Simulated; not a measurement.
# C2HClFN: energies of removing a hydrogen

Aim: energies of removing a hydrogen, for C2HClFN, run from a script. SMILES: FC1=C(Cl)N1.

All numbers are computed with an electronic-structure code, driven from Python. Level of theory: r2SCAN/cc-pVDZ.

### 1 The system

Bond lengths: F1–C2 1.386 Å, C2–C3 1.359 Å, C3–Cl4 1.655 Å, C2–N5 1.384 Å, C3–N5 1.398 Å, N5–H6 0.994 Å. Angles: F1–C2–C3 122.0°, F1–C2–N5 119.8°, C3–C2–N5 61.3°, C2–C3–Cl4 121.8°, C2–C3–N5 60.3°, Cl4–C3–N5 113.0°, C2–N5–C3 58.5°, C2–N5–H6 110.7°, C3–N5–H6 111.9°.

The script holds or builds the structure itself.

### 2 The code

Contents of run_bde.py:

```python
"""Cost of removing each kind of hydrogen from C2HClFN, fragments frozen."""

import dft as az

params = {
    "basis": "cc-pVDZ",
    "functional": "r2scan",
}


def energy_of(molecule, charge=0, unpaired=0):
    calc = molecule.calculation().basis(gaussian=params["basis"]).functional(params["functional"])
    if charge:
        calc = calc.charge(charge)
    if unpaired:
        calc = calc.spin("collinear", total=unpaired)
    report = calc.run(threads=1, pin="off").report
    if report["published_state_doubts"]:
        print("  doubts:", report["published_state_doubts"])
    return report["free_energy_ev"]

GEOMETRY = """
F     0.04260   -0.33040    1.66550
C    -0.02800    0.65610    0.69380
C    -0.66170    0.45650   -0.49180
Cl   -1.20590   -1.03830   -0.94890
N     0.73320    0.54390   -0.45690
H     1.16190   -0.35180   -0.50790
"""

def without(molecule, index):
    rest = az.Crystal.molecule()
    for i, site in enumerate(molecule.cartesian_sites):
        if i != index:
            rest = rest.atom(site.symbol, site.position_ang)
    return rest

mol = az.Crystal.molecule()
for line in GEOMETRY.strip().splitlines():
    symbol, *xyz = line.split()
    mol = mol.atom(symbol, [float(v) for v in xyz])

whole = energy_of(mol, 0)
hydrogen = energy_of(az.Crystal.molecule().atom("H", (0, 0, 0)), 0, 1)
print(f"E(molecule) = {whole:.5f} eV, E(H) = {hydrogen:.5f} eV")
for index in [5]:
    radical = energy_of(without(mol, index), 0, 1)
    print(f"H{index}: homolysis {(radical + hydrogen - whole):.3f} eV")
    anion = energy_of(without(mol, index), -1)
    print(f"H{index}: loss of a proton {(anion - whole):.3f} eV")
```

### 3 The input behind the calls

The engine receives this input (first run):

```yaml
crystal:
  periodic: [false, false, false]
  atoms:
    - { symbol: F, position_ang: [0.0426, -0.3304, 1.6655] }
    - { symbol: C, position_ang: [-0.028, 0.6561, 0.6938] }
    - { symbol: C, position_ang: [-0.6617, 0.4565, -0.4918] }
    - { symbol: Cl, position_ang: [-1.2059, -1.0383, -0.9489] }
    - { symbol: "N", position_ang: [0.7332, 0.5439, -0.4569] }
    - { symbol: H, position_ang: [1.1619, -0.3518, -0.5079] }
basis:
  gaussian:
    orbitals: cc-pVDZ
hamiltonian:
  xc: r2scan
```

### 4 Running it

The run is started by

```sh
> python run_bde.py
```

What it wrote:

```text
E(molecule) = -18809.96911 eV, E(H) = -13.58415 eV
H5: homolysis 2.328 eV
H5: loss of a proton 15.459 eV
```

Run time: 27 s. Hardware: 1 thread of Arm Neoverse V2, shared host; peak memory 0.22 GiB.

### 5 Inputs of later runs

The engine's inputs for the other runs:

Run 2, against run 1:

```diff
@@ -4,6 +4 @@
-    - { symbol: F, position_ang: [0.0426, -0.3304, 1.6655] }
-    - { symbol: C, position_ang: [-0.028, 0.6561, 0.6938] }
-    - { symbol: C, position_ang: [-0.6617, 0.4565, -0.4918] }
-    - { symbol: Cl, position_ang: [-1.2059, -1.0383, -0.9489] }
-    - { symbol: "N", position_ang: [0.7332, 0.5439, -0.4569] }
-    - { symbol: H, position_ang: [1.1619, -0.3518, -0.5079] }
+    - { symbol: H, position_ang: [0.0, 0.0, 0.0] }
@@ -14,0 +10,3 @@
+magnetization:
+  spin_polarized: true
+  initial_magnetization: 1.0
```

Run 3, against run 1:

```diff
@@ -9 +8,0 @@
-    - { symbol: H, position_ang: [1.1619, -0.3518, -0.5079] }
@@ -14,0 +14,3 @@
+magnetization:
+  spin_polarized: true
+  initial_magnetization: 1.0
```

Run 4, against run 1:

```diff
@@ -9 +8,0 @@
-    - { symbol: H, position_ang: [1.1619, -0.3518, -0.5079] }
@@ -14,0 +14 @@
+total_charge: -1.0
```

### 6 What the script built

Run 4 starts from these 5 atoms:

```xyz
5

F     0.043   -0.330    1.665
C    -0.028    0.656    0.694
C    -0.662    0.457   -0.492
Cl   -1.206   -1.038   -0.949
N     0.733    0.544   -0.457
```

Lines on the test bed's own set-up are left out of the output.

### 7 The runs side by side

The 4 runs, in the order started:

```
run             system  unpaired or total moment  energy (eV)  <S²>  SCF cycles  CPU time (s)
  1            C2HClFN                   not set  -18809.9691  0.00          32           7.9
  2                  H                         1     -13.5842  0.75           5          0.23
  3             C2ClFN                         1  -18794.0568  0.86          45            10
  4  C2ClFN, charge -1                   not set  -18794.5104  0.00          28           8.1
```

Totals carry meaning only in balanced differences at one level of theory.

### 8 What came out

| quantity | value |
| --- | --- |
| weakest bond to hydrogen among those tried (homolysis) | H5 (counted from 0), 2.328 eV |
| easiest loss of a proton among those tried | H5, 15.459 eV |
| runs compared | 4 |

**Reading.** Atoms are numbered as in the script, from 0. The fragments aren't relaxed and zero-point energy is left out, so these aren't bond dissociation enthalpies. Losing a bare proton in the gas phase costs far more than homolysis, as charges must be parted. All 4 runs converged, in 5 to 45 cycles. What to keep in mind:
- The geometry is a force-field or estimated start, not a minimum of this method, and the basis set is short of its limit. All parts are taken at fixed geometry, without zero-point energy.
- Anions want diffuse functions, which this basis lacks.
